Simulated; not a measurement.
# VW: a trial structure relaxed

Where does VW go from the start given, nickel arsenide type (P6_3/mmc, No. 194)?

Method: DFT PBE, scalar-relativistic, plane waves, PAW.

1 further run of the same task is left out (it didn't finish).

## 1. The starting structure

The structure is hexagonal, space group P6_3/mmc (No. 194). The conventional cell has a = 3.570 Å, b = 3.570 Å, c = 5.101 Å, α = 90.00°, β = 90.00°, γ = 120.00°. V (site symmetry -3m) is surrounded by 6 W at 2.42 Å and 2 V at 2.55 Å. W (site symmetry -6m2) has 6 V at 2.42 Å as nearest neighbours.

Coordinates:

```cif
data_structure
_symmetry_space_group_name_H-M 'P 1'
_symmetry_Int_Tables_number 1
_cell_length_a 3.5705
_cell_length_b 3.5705
_cell_length_c 5.1007
_cell_angle_alpha 90.000
_cell_angle_beta 90.000
_cell_angle_gamma 120.000
_cell_volume 56.31
loop_
_atom_site_label
_atom_site_type_symbol
_atom_site_fract_x
_atom_site_fract_y
_atom_site_fract_z
_atom_site_occupancy
V1 V 0.00000 0.00000 0.00000 1
V2 V 0.00000 0.00000 0.50000 1
W1 W 0.33333 0.66667 0.25000 1
W2 W 0.66667 0.33333 0.75000 1
```

## 2. Quick check of gap, pressure and forces

The input, input.yaml:

```yaml
crystal:
  lattice:
    - [3.5704847585, 0.0, 0.0]
    - [-1.7852423792, 3.0921305047, 0.0]
    - [0.0, 0.0, 5.1006929399]
  atoms:
    - { symbol: V, position: [0.0, 0.0, 0.0], spin: 2.0 }
    - { symbol: V, position: [0.0, 0.0, 0.5], spin: 2.0 }
    - { symbol: W, position: [0.3333333333, 0.6666666667, 0.25] }
    - { symbol: W, position: [0.6666666667, 0.3333333333, 0.75] }
basis:
  ecutwfc: 420
kpoints:
  mp_grid: { grid: [6, 6, 4] }
hamiltonian:
  xc: pbe
scf:
  occupations: { method: gaussian, width: 0.1 }
  lower_state_search: "off"
output:
  forces: true
  stress: true
  eigenvalues: true
  populations: true
magnetization:
  spin_polarized: true
```

Started as:

```bash
> dft run input.yaml --threads 1 --pin off --max-ram 2560MiB --backend cpu --events-out ev --progress --plain --runs-dir out
```

Output, cut to the lines that bear on the results:

```text
[...]
SCF converged after 19 iterations
Magnetization: 0.0000 μB (27.0000 up, 27.0000 down)
Absolute magnetization: 0.0000 μB (∫|ρ↑−ρ↓|, with the PAW one-centre terms)
Spin contamination: 0.0000 ħ² per cell (⟨S²⟩ above its minimum at these occupations)
Per-site moments (μB) at R_I (Å): [(3.331650167782693e-6, 0.9998782671720412), (3.3316501678194984e-6, 0.9998782671720412), (9.538621929576594e-7, 0.9998782671720413), (9.538621929061734e-7, 0.9998782671720412)]
Free energy (F): -26589.173782 eV
[...]
E sigma→0 (E₀):  -26589.157629 eV
Entropy (-TS):   -0.032305 eV (-8.076 meV/atom)
Fermi energy:    20.449472 eV
[...]
--- Forces (eV/Å), atoms counted from 1 ---
  atom   1  V      0.00000000     0.00000000     0.00000000
  atom   2  V     -0.00000000     0.00000000     0.00000000
  atom   3  W      0.00000000    -0.00000000    -0.00000000
  atom   4  W     -0.00000000     0.00000000     0.00000000
[...]
--- Stress (GPa, compression-positive) ---
       42.480021       0.000000       0.000000
        0.000000      42.480021      -0.000000
        0.000000      -0.000000      46.091494
  P = ⅓ Tr σ = 43.6838 GPa (436.838 kbar)
--- Band table (eV; the first three rows and the last of 42) ---
[...]
--- Löwdin populations: 4 sites ---
  site symbol       q [e]    m [muB]
     0      V     12.8785     0.0000
     1      V     12.8785     0.0000
     2      W     13.9702     0.0000
     3      W     13.9702     0.0000
  spilling = 0.005604 (of n_electrons = 54.000000)
```

It took 8.3 s on 1 thread of Arm Neoverse V2, shared host; peak memory 0.36 GiB.

Site by site:

| atom | Löwdin electrons |
| --- | --- |
| V1 | 12.88 |
| V2 | 12.88 |
| W3 | 13.97 |
| W4 | 13.97 |

The Löwdin counts miss 0.30 of the 54 electrons, which the atomic orbitals do not span, so they are no charges.

Read-out: pressure 43.7 GPa, largest force 0.00 eV/Å, gap on this mesh none (metal). Stress or forces are large, so a loose relaxation on a coarse mesh comes first.

## 3. Rough relaxation on the coarse mesh

Edit input.yaml of step 2 so:

```diff
@@ -6,4 +6,4 @@
   atoms:
-    - { symbol: V, position: [0.0, 0.0, 0.0], spin: 2.0 }
-    - { symbol: V, position: [0.0, 0.0, 0.5], spin: 2.0 }
+    - { symbol: V, position: [0.0, 0.0, 0.0] }
+    - { symbol: V, position: [0.0, 0.0, 0.5] }
     - { symbol: W, position: [0.3333333333, 0.6666666667, 0.25] }
@@ -23,4 +23,6 @@
   eigenvalues: true
-  populations: true
-magnetization:
-  spin_polarized: true
+relax:
+  adjacent_minimum: "off"
+  f_tol: 0.04
+  max_steps: 70
+  cell: { stress_tol: 0.4 }
```

Started as:

```bash
> dft run input.yaml --threads 1 --pin off --max-ram 2560MiB --backend cpu --events-out ev --progress --plain --runs-dir out
```

Output:

```text
Warning: RAYON_NUM_THREADS=1 ignored (pool sized by the plan → 1); use --threads N
Engine: dft, aarch64-unknown-linux-gnu
Pseudopotentials: kind: paw
Pseudopotential: V, paw, valence charge 13, recommended cutoff 420 eV (normal), V.paw
Pseudopotential: W, paw, valence charge 14, recommended cutoff 420 eV (normal), W.paw
Functional definition: PBE
  parameter kappa = 0.804
  parameter beta = 0.06672455060314922
  exchange = pbe_x(kappa = kappa, mu = beta*pi^2/3)
  correlation = pbe_c(beta = beta)
Crystal: 4 atoms, lattice volume = 56.314 Å³
Basis set: ecut = 420 eV, 1091 PW (Γ), exchange–correlation on 48×48×72 points (8 copies of the dense FFT grid, shifted against one another)
Bands: 33, of which v1, the nominal top of the filled ones, is band 27 counted from 1 (26 counted from 0)
Symmetry: 24 space group operations
Space group: P63/mmc (ITA 194), of the structure as read, at distance tolerance 3.8e-5 Å
k-points: 21 of 144
Non-local potential: V, projectors of the file, l = 0: 3, l = 1: 2, l = 2: 3, l = 3: 1
Non-local potential: W, projectors of the file, l = 0: 3, l = 1: 2, l = 2: 2, l = 3: 1
PAW form: soft (Blöchl's): semilocal exchange-correlation on the pseudo side does not see the compensation charge
PAW one-centre angular grid: V, 590 points (default); XC on 64 Gauss nodes
PAW one-centre angular grid: W, 590 points (default); XC on 64 Gauss nodes
Initial density: superposition of atomic densities (neutral atoms: chi_scale 0, normalization atom), corrected by the library's trained network
Initial wavefunctions: pseudopotential atomic-orbital guess
Functional: x = pbe(κ = 0.804, μ = 0.2195149727645171), c = pbe(β = 0.06672455060314922)
SCF iter   1: F=—  HF=-26589.182707 eV  |F-HF|=—  |Δ(HF+E_count)|=         —  Δρ=1.31e-2  dr2=8.31e-2  ethr=1.77e-3  ⟨swp⟩=4.3  Hψ=2782  notcnv=0  defer=3
preconditioner: auto → Kerker (q_TF=auto, 2.709 Å⁻¹)  [metal: Δε(μ)=0.040 eV  Ē_g=4.261 eV  σ=0.100 eV  W_gap=0.22  n_scr=22 (ndim 8)  ℏωp=23.2 eV  f_vac=0.000  D(μ)=6.26/eV (n_scr^D=96)]
SCF iter   2: F=—  HF=-26589.175545 eV  |F-HF|=—  |Δ(HF+E_count)|=   7.16e-3  Δρ=6.70e-3  dr2=1.86e-2  ethr=1.54e-4  ⟨swp⟩=1.0  Hψ=861  notcnv=0  defer=3
SCF iter   3: F=—  HF=-26589.173799 eV  |F-HF|=—  |Δ(HF+E_count)|=   1.75e-3  Δρ=9.81e-4  dr2=3.68e-4  ethr=3.44e-5  ⟨swp⟩=2.0  Hψ=806  notcnv=0  defer=3
SCF iter   4: F=—  HF=-26589.173782 eV  |F-HF|=—  |Δ(HF+E_count)|=   1.72e-5  Δρ=2.17e-4  dr2=2.53e-5  ethr=6.81e-7  ⟨swp⟩=2.0  Hψ=882  notcnv=0  defer=3
SCF iter   5: F=—  HF=-26589.173782 eV  |F-HF|=—  |Δ(HF+E_count)|=   1.76e-7  Δρ=4.87e-5  dr2=1.35e-6  ethr=4.68e-8  ⟨swp⟩=2.0  Hψ=890  notcnv=0  defer=3
SCF iter   6: F=-26589.173782 eV  HF=-26589.173782 eV  |F-HF|=2.52e-8  |Δ(HF+E_count)|=   5.61e-9  Δρ=1.08e-5  dr2=5.14e-8  ethr=1.85e-10  ⟨swp⟩=9.1  Hψ=2919  notcnv=0
SCF 1 converged in 6 iterations: F = -26589.173782 eV  dr2 = 5.14e-8
relax step   1: F+E_penalty+E_count = -26589.17378211 eV  Δ(F+E_penalty+E_count) = +0.000e0 eV  max|allowed force component| = 5.204e-17 eV/Å  Δτ_max = 0.0000 Å  P = +43.684 GPa  Ω = 56.314 Å³  (6 SCF iters, dr2 threshold 1.00e-7 eV, accepted)
Crystal: 4 atoms, lattice volume = 64.478 Å³
Basis set: ecut = 420 eV, 1253 PW (Γ), exchange–correlation on 48×48×72 points (8 copies of the dense FFT grid, shifted against one another)
Initial density: handed on by an earlier stage of this run
Initial wavefunctions: those handed on with the density
iter 1 solved again at ethr=2.15e-3 eV; its pass at ethr=3.10e-3 eV (dr2=1.16e0 eV) is discarded
SCF iter   1: F=—  HF=-26590.488897 eV  |F-HF|=—  |Δ(HF+E_count)|=         —  Δρ=3.36e-2  dr2=1.16e0  ethr=2.15e-3  ⟨swp⟩=1.0  Hψ=3888  notcnv=0
preconditioner: auto → Kerker (q_TF=auto, 2.649 Å⁻¹)  [metal: Δε(μ)=0.048 eV  Ē_g=3.768 eV  σ=0.100 eV  W_gap=0.27  n_scr=22 (ndim 8)  ℏωp=21.7 eV  f_vac=0.000  D(μ)=5.71/eV (n_scr^D=60)]
SCF iter   2: F=—  HF=-26590.400727 eV  |F-HF|=—  |Δ(HF+E_count)|=   8.82e-2  Δρ=1.19e-2  dr2=1.70e-1  ethr=2.15e-3  ⟨swp⟩=2.0  Hψ=836  notcnv=0
SCF iter   3: F=—  HF=-26590.381444 eV  |F-HF|=—  |Δ(HF+E_count)|=   1.93e-2  Δρ=2.26e-3  dr2=6.07e-3  ethr=3.15e-4  ⟨swp⟩=2.0  Hψ=836  notcnv=0
SCF iter   4: F=—  HF=-26590.380126 eV  |F-HF|=—  |Δ(HF+E_count)|=   1.32e-3  Δρ=9.04e-4  dr2=6.02e-4  ethr=1.12e-5  ⟨swp⟩=2.0  Hψ=912  notcnv=0
SCF iter   5: F=—  HF=-26590.380040 eV  |F-HF|=—  |Δ(HF+E_count)|=   8.62e-5  Δρ=2.58e-4  dr2=5.39e-5  ethr=1.11e-6  ⟨swp⟩=2.0  Hψ=891  notcnv=0
SCF iter   6: F=—  HF=-26590.380036 eV  |F-HF|=—  |Δ(HF+E_count)|=   4.48e-6  Δρ=4.97e-5  dr2=1.36e-6  ethr=9.98e-8  ⟨swp⟩=2.0  Hψ=890  notcnv=0
SCF iter   7: F=-26590.380036 eV  HF=-26590.380036 eV  |F-HF|=2.35e-7  |Δ(HF+E_count)|=   2.52e-7  Δρ=1.94e-5  dr2=3.26e-7  ethr=7.41e-10  ⟨swp⟩=6.1  Hψ=2691  notcnv=0
SCF 2 converged in 7 iterations: F = -26590.380036 eV  dr2 = 3.26e-7
relax step   2: F+E_penalty+E_count = -26590.38003564 eV  Δ(F+E_penalty+E_count) = -1.206e0 eV  max|allowed force component| = 1.018e-16 eV/Å  Δτ_max = 0.0000 Å  P = +7.360 GPa  Ω = 64.478 Å³  energy of the carried Pulay correction = -4.887e-3 eV  (7 SCF iters, dr2 threshold 4.00e-7 eV, accepted)
Crystal: 4 atoms, lattice volume = 66.416 Å³
Basis set: ecut = 420 eV, 1279 PW (Γ), exchange–correlation on 48×48×72 points (8 copies of the dense FFT grid, shifted against one another)
iter 1 solved again at ethr=8.43e-5 eV; its pass at ethr=3.10e-3 eV (dr2=4.55e-2 eV) is discarded
SCF iter   1: F=—  HF=-26590.436904 eV  |F-HF|=—  |Δ(HF+E_count)|=         —  Δρ=6.43e-3  dr2=4.55e-2  ethr=8.43e-5  ⟨swp⟩=1.1  Hψ=3308  notcnv=0
preconditioner: auto → Kerker (q_TF=auto, 2.636 Å⁻¹)  [metal: Δε(μ)=0.040 eV  Ē_g=3.606 eV  σ=0.100 eV  W_gap=0.22  n_scr=22 (ndim 8)  ℏωp=21.4 eV  f_vac=0.000  D(μ)=6.13/eV (n_scr^D=96)]
SCF iter   2: F=—  HF=-26590.433537 eV  |F-HF|=—  |Δ(HF+E_count)|=   3.37e-3  Δρ=2.34e-3  dr2=7.00e-3  ethr=8.42e-5  ⟨swp⟩=1.2  Hψ=698  notcnv=0
SCF iter   3: F=—  HF=-26590.432727 eV  |F-HF|=—  |Δ(HF+E_count)|=   8.10e-4  Δρ=4.83e-4  dr2=2.97e-4  ethr=1.30e-5  ⟨swp⟩=2.0  Hψ=790  notcnv=0
SCF iter   4: F=—  HF=-26590.432690 eV  |F-HF|=—  |Δ(HF+E_count)|=   3.66e-5  Δρ=2.00e-4  dr2=2.97e-5  ethr=5.49e-7  ⟨swp⟩=2.0  Hψ=913  notcnv=0
SCF iter   5: F=—  HF=-26590.432686 eV  |F-HF|=—  |Δ(HF+E_count)|=   3.97e-6  Δρ=4.21e-5  dr2=1.53e-6  ethr=5.50e-8  ⟨swp⟩=2.0  Hψ=884  notcnv=0
SCF iter   6: F=-26590.432686 eV  HF=-26590.432686 eV  |F-HF|=6.96e-9  |Δ(HF+E_count)|=   1.73e-8  Δρ=1.12e-5  dr2=7.88e-8  ethr=7.41e-10  ⟨swp⟩=5.3  Hψ=2641  notcnv=0
SCF 3 converged in 6 iterations: F = -26590.432686 eV  dr2 = 7.88e-8
relax step   3: F+E_penalty+E_count = -26590.43268616 eV  Δ(F+E_penalty+E_count) = -5.265e-2 eV  max|allowed force component| = 9.136e-17 eV/Å  Δτ_max = 0.0000 Å  P = +1.400 GPa  Ω = 66.416 Å³  energy of the carried Pulay correction = -5.958e-3 eV  (6 SCF iters, dr2 threshold 4.00e-7 eV, accepted)
Crystal: 4 atoms, lattice volume = 66.927 Å³
Basis set: ecut = 420 eV, 1291 PW (Γ), exchange–correlation on 48×48×72 points (8 copies of the dense FFT grid, shifted against one another)
iter 1 solved again at ethr=6.54e-6 eV; its pass at ethr=3.10e-3 eV (dr2=3.53e-3 eV) is discarded
SCF iter   1: F=—  HF=-26590.435782 eV  |F-HF|=—  |Δ(HF+E_count)|=         —  Δρ=1.82e-3  dr2=3.54e-3  ethr=6.54e-6  ⟨swp⟩=1.6  Hψ=3365  notcnv=0
preconditioner: auto → Kerker (q_TF=auto, 2.632 Å⁻¹)  [metal: Δε(μ)=0.037 eV  Ē_g=3.572 eV  σ=0.100 eV  W_gap=0.21  n_scr=22 (ndim 8)  ℏωp=21.3 eV  f_vac=0.000  D(μ)=6.13/eV (n_scr^D=96)]
SCF iter   2: F=—  HF=-26590.435509 eV  |F-HF|=—  |Δ(HF+E_count)|=   2.74e-4  Δρ=7.46e-4  dr2=6.08e-4  ethr=6.54e-6  ⟨swp⟩=1.2  Hψ=697  notcnv=0
SCF iter   3: F=—  HF=-26590.435422 eV  |F-HF|=—  |Δ(HF+E_count)|=   8.71e-5  Δρ=1.81e-4  dr2=3.54e-5  ethr=1.13e-6  ⟨swp⟩=1.8  Hψ=741  notcnv=0
SCF iter   4: F=—  HF=-26590.435446 eV  |F-HF|=—  |Δ(HF+E_count)|=   2.44e-5  Δρ=6.08e-5  dr2=2.58e-6  ethr=6.56e-8  ⟨swp⟩=2.0  Hψ=893  notcnv=0
iter 5 did not close the SCF: its close was put off for the readings that it lacked (scf_convergence_deferred on its scf_iter line)
SCF iter   5: F=-26590.435446 eV  HF=-26590.435446 eV  |F-HF|=1.69e-8  |Δ(HF+E_count)|=   3.29e-7  Δρ=1.12e-5  dr2=9.23e-8  ethr=4.77e-9  ⟨swp⟩=2.0  Hψ=893  notcnv=0
SCF iter   6: F=-26590.435446 eV  HF=-26590.435446 eV  |F-HF|=5.15e-9  |Δ(HF+E_count)|=   1.33e-9  Δρ=3.91e-6  dr2=1.16e-8  ethr=1.71e-10  ⟨swp⟩=2.1  Hψ=2240  notcnv=0
SCF 4 converged in 6 iterations: F = -26590.435446 eV  dr2 = 1.16e-8
relax step   4: F+E_penalty+E_count = -26590.43544572 eV  Δ(F+E_penalty+E_count) = -2.760e-3 eV  max|allowed force component| = 1.480e-16 eV/Å  Δτ_max = 0.0000 Å  P = -0.116 GPa  Ω = 66.927 Å³  energy of the carried Pulay correction = -6.240e-3 eV  (6 SCF iters, dr2 threshold 4.00e-7 eV, accepted)
Basis set: ecut = 420 eV, 1291 PW (Γ), exchange–correlation on 54×54×80 points (8 copies of the dense FFT grid, shifted against one another)
Initial wavefunctions: pseudopotential atomic-orbital guess (no wavefunctions were taken with the density)
iter 1 solved again at ethr=2.68e-8 eV; its pass at ethr=3.10e-3 eV (dr2=1.45e-5 eV) is discarded
SCF iter   1: F=—  HF=-26590.444039 eV  |F-HF|=—  |Δ(HF+E_count)|=         —  Δρ=5.20e-4  dr2=1.16e-5  ethr=2.68e-8  ⟨swp⟩=3.4  Hψ=4591  notcnv=0
preconditioner: auto → Kerker (q_TF=auto, 2.632 Å⁻¹)  [metal: Δε(μ)=0.036 eV  Ē_g=3.570 eV  σ=0.100 eV  W_gap=0.20  n_scr=22 (ndim 8)  ℏωp=21.3 eV  f_vac=0.000  D(μ)=6.13/eV (n_scr^D=96)]
SCF iter   2: F=—  HF=-26590.444231 eV  |F-HF|=—  |Δ(HF+E_count)|=   1.92e-4  Δρ=2.73e-4  dr2=4.62e-6  ethr=2.16e-8  ⟨swp⟩=2.2  Hψ=984  notcnv=0
SCF iter   3: F=—  HF=-26590.444307 eV  |F-HF|=—  |Δ(HF+E_count)|=   7.61e-5  Δρ=3.83e-5  dr2=1.46e-7  ethr=8.56e-9  ⟨swp⟩=2.3  Hψ=1249  notcnv=0
SCF iter   4: F=—  HF=-26590.444308 eV  |F-HF|=—  |Δ(HF+E_count)|=   1.08e-6  Δρ=7.41e-6  dr2=4.51e-8  ethr=2.71e-10  ⟨swp⟩=2.2  Hψ=1229  notcnv=0
iter 5 did not close the SCF: its close was put off for the readings that it lacked (scf_convergence_deferred on its scf_iter line)
SCF iter   5: F=-26590.444308 eV  HF=-26590.444308 eV  |F-HF|=2.66e-10  |Δ(HF+E_count)|=  1.89e-10  Δρ=1.00e-6  dr2=2.25e-10  ethr=8.36e-11  ⟨swp⟩=2.0  Hψ=865  notcnv=0
SCF iter   6: F=-26590.444308 eV  HF=-26590.444308 eV  |F-HF|=3.64e-12  |Δ(HF+E_count)|=  3.60e-10  Δρ=2.12e-7  dr2=2.41e-11  ethr=1.00e-12  ⟨swp⟩=2.4  Hψ=2076  notcnv=0
SCF 5 converged in 6 iterations: F = -26590.444308 eV  dr2 = 2.41e-11
relax step   5: F+E_penalty+E_count = -26590.44430835 eV  Δ(F+E_penalty+E_count) = -8.863e-3 eV  max|allowed force component| = 1.642e-16 eV/Å  Δτ_max = 0.0000 Å  P = +0.053 GPa  Ω = 66.927 Å³  stress off target by 3.65e-1 GPa  SCF on the basis re-selected at this cell (its energy is not comparable with the rows above)  (6 SCF iters)
basis re-selected at this cell: Δ(F+E_penalty+E_count) = -8.863e-3 eV, ΔP = +0.169 GPa vs the last step (what re-selecting the basis moved, of the pressure what is left beyond the Pulay correction that the steps carried, after the strain that the cell walked since its last selection, with what the two solves' SCF thresholds leave and, on support functions, any second-order correction that the steps lacked; it is no measure of the basis error at this ecutwfc). The dense FFT grid was sized anew with the basis: this SCF ran on 27×27×40 points, the steps before it on 24×24×36, so part of this shift can come from that change (see relax.cell in the input reference). This SCF's stress stands 3.65e-1 GPa from its target on what of the cell is left free (relax.cell.stress_tol is 4.00e-1 GPa) and its largest allowed force component is 1.64e-16 eV/Å (relax.f_tol is 4.00e-2 eV/Å): within both
SCF converged after 6 iterations
Free energy (F): -26590.444308 eV
Harris-Foulkes:  -26590.444308 eV  (|F-HF|=3.64e-12)
Internal energy: -26590.413677 eV  (E = F + TS)
E sigma→0 (E₀):  -26590.428993 eV
Entropy (-TS):   -0.030631 eV (-7.658 meV/atom)
Fermi energy:    16.667208 eV
--- Per-component energies (eV) ---
  E_band       = -595.700543
  E_kinetic    = 1568.738714
  E_local      = -3671.559542  (includes V_loc(G=0)·N_el)
  E_nonlocal   = -83.386396
  E_hartree    = 1520.843620
  E_xc         = -790.724251
  E_vxc        = -803.155305  (∫ρ·V_xc dr)
  E_paw        = -19352.399533  (= ΣΔE_a)
  E_vpaw       = -648.025875  (= ΣTr[D̂ρ^β])
  E_aug_tail   = 0.000427  (compensation charges beyond the density's cutoff)
  E_ewald      = -5781.926715
  E_smearing   = -0.030631  (= −TS)
  E_closure    = 0.000000  (closes the sum)
  Σ components = -26590.444308   (vs F -26590.444308, Δ=0.00e0)
--- Forces (eV/Å), atoms counted from 1 ---
  atom   1  V     -0.00000000     0.00000000     0.00000000
  atom   2  V     -0.00000000     0.00000000     0.00000000
  atom   3  W     -0.00000000    -0.00000000     0.00000000
  atom   4  W     -0.00000000     0.00000000    -0.00000000
  max |Σ_I F_I| component: 9.25e-18 eV/Å
--- Stress (GPa, compression-positive) ---
       -0.102465       0.000000       0.000000
        0.000000      -0.102465       0.000000
        0.000000       0.000000       0.365290
  P = ⅓ Tr σ = 0.0535 GPa (0.535 kbar)
--- Band table (eV; the first three rows and the last of 21) ---
  k-point 0: bands = ["-56.7602", "-56.7523", "-46.9327", "-46.8888", "-21.3436", "-21.3436", "-21.1672", "-21.1482", "-21.0067", "-21.0067", "-20.9511", "-20.8084", "-20.8084", "-20.4667", "-20.4667", "-20.3933", "9.4809", "13.2531", "13.8303", "13.8303", "13.8416", "13.8416", "13.9069", "15.0403", "16.0566", "16.0566", "16.6170", "16.6170", "18.0912", "18.0912", "18.3742", "18.3742", "19.7376"]
  k-point 1: bands = ["-56.7590", "-56.7535", "-46.9263", "-46.8953", "-21.3120", "-21.3120", "-21.1756", "-21.1755", "-21.0976", "-21.0976", "-20.8462", "-20.7168", "-20.7168", "-20.4990", "-20.4990", "-20.4655", "9.9084", "12.5800", "14.0431", "14.0431", "14.0656", "14.0656", "14.0949", "14.7235", "15.5392", "15.5392", "15.8011", "15.8011", "18.8933", "18.8933", "18.9209", "18.9209", "19.4905"]
  k-point 2: bands = ["-56.7563", "-56.7563", "-46.9108", "-46.9108", "-21.2234", "-21.2234", "-21.2234", "-21.2234", "-21.1874", "-21.1874", "-20.6455", "-20.6455", "-20.5894", "-20.5894", "-20.5894", "-20.5894", "11.0903", "11.0903", "14.4470", "14.4470", "14.5282", "14.5282", "14.5282", "14.5282", "14.9098", "14.9098", "14.9098", "14.9098", "19.2618", "19.2618", "19.4771", "19.4771", "19.4771"]
  k-point 20: bands = ["-56.7540", "-56.7540", "-46.9116", "-46.9116", "-21.5434", "-21.5434", "-21.2859", "-21.2859", "-21.0163", "-21.0163", "-20.8452", "-20.8452", "-20.4673", "-20.4673", "-20.3616", "-20.3616", "13.9175", "13.9175", "14.2163", "14.2163", "14.6169", "14.6169", "15.1030", "15.1030", "15.5257", "15.5257", "16.5664", "16.5664", "16.8316", "16.8316", "19.0995", "19.0995", "19.4051"]
--- Relaxed structure (4 steps of the walk, 4 accepted, 1 SCFs on fresh bases) ---
  F+E_penalty+E_count = -26590.44430835 eV   max|allowed force component| = 1.642e-16 eV/Å   (the final SCF, on the basis selected at the relaxed cell)
  cell:  # Å, volume = 66.9274 Å³
    - [3.7611494536820027, -3.040897553640353e-11, 8.220972532384592e-18]
    - [-1.8805747268146662, 3.2572509743337816, -4.11048626613473e-18]
    - [1.1744247459711421e-17, 5.296659328285375e-33, 5.463011442895058]
  atoms:
    - { symbol: V, position: [7.496952690977726e-36, -1.6593082777896185e-34, -1.8546030753437107e-68] }
    - { symbol: V, position: [-1.925929944387236e-34, 1.6560642733559138e-34, 0.5000000000000001] }
    - { symbol: W, position: [0.33333333333333337, 0.6666666666666667, 0.25000000000000006] }
    - { symbol: W, position: [0.666666666666667, 0.3333333333333333, 0.7500000000000001] }
```

Wall time 9.8 s (1 thread of Arm Neoverse V2, shared host); peak memory 0.36 GiB.

Step by step:

| step | E - E(step 1) (eV/cell) | largest force component (eV/Å) | pressure (GPa) | volume (Å³) |
| --- | --- | --- | --- | --- |
| 1 | 0.0000 | 0.0000 | 43.68 | 56.31 |
| 2 | -1.2063 | 0.0000 | 7.36 | 64.48 |
| 3 | -1.2589 | 0.0000 | 1.40 | 66.42 |
| 4 | -1.2617 | 0.0000 | -0.12 | 66.93 |
| 5 | -1.2705 | 0.0000 | 0.05 | 66.93 |

Step 1 is the start. Step 5 repeats the geometry before it on a plane-wave basis chosen anew for that cell, so its energy need not be comparable with the rows above.

|  | before | after | change |
| --- | --- | --- | --- |
| a (Å) | 3.570 | 3.761 | +5.3 % |
| b (Å) | 3.570 | 3.761 | +5.3 % |
| c (Å) | 5.101 | 5.463 | +7.1 % |
| volume (Å³/atom) | 14.08 | 16.73 | +18.8 % |
| shortest distance (Å) | 2.424 | 2.565 | +5.8 % |
| space group (0.01 Å) | P6_3/mmc | P6_3/mmc | same |

Forces and stress were held to the start's 24 operations: a distortion of lower symmetry was not tested.

[end of part 1 of 3]
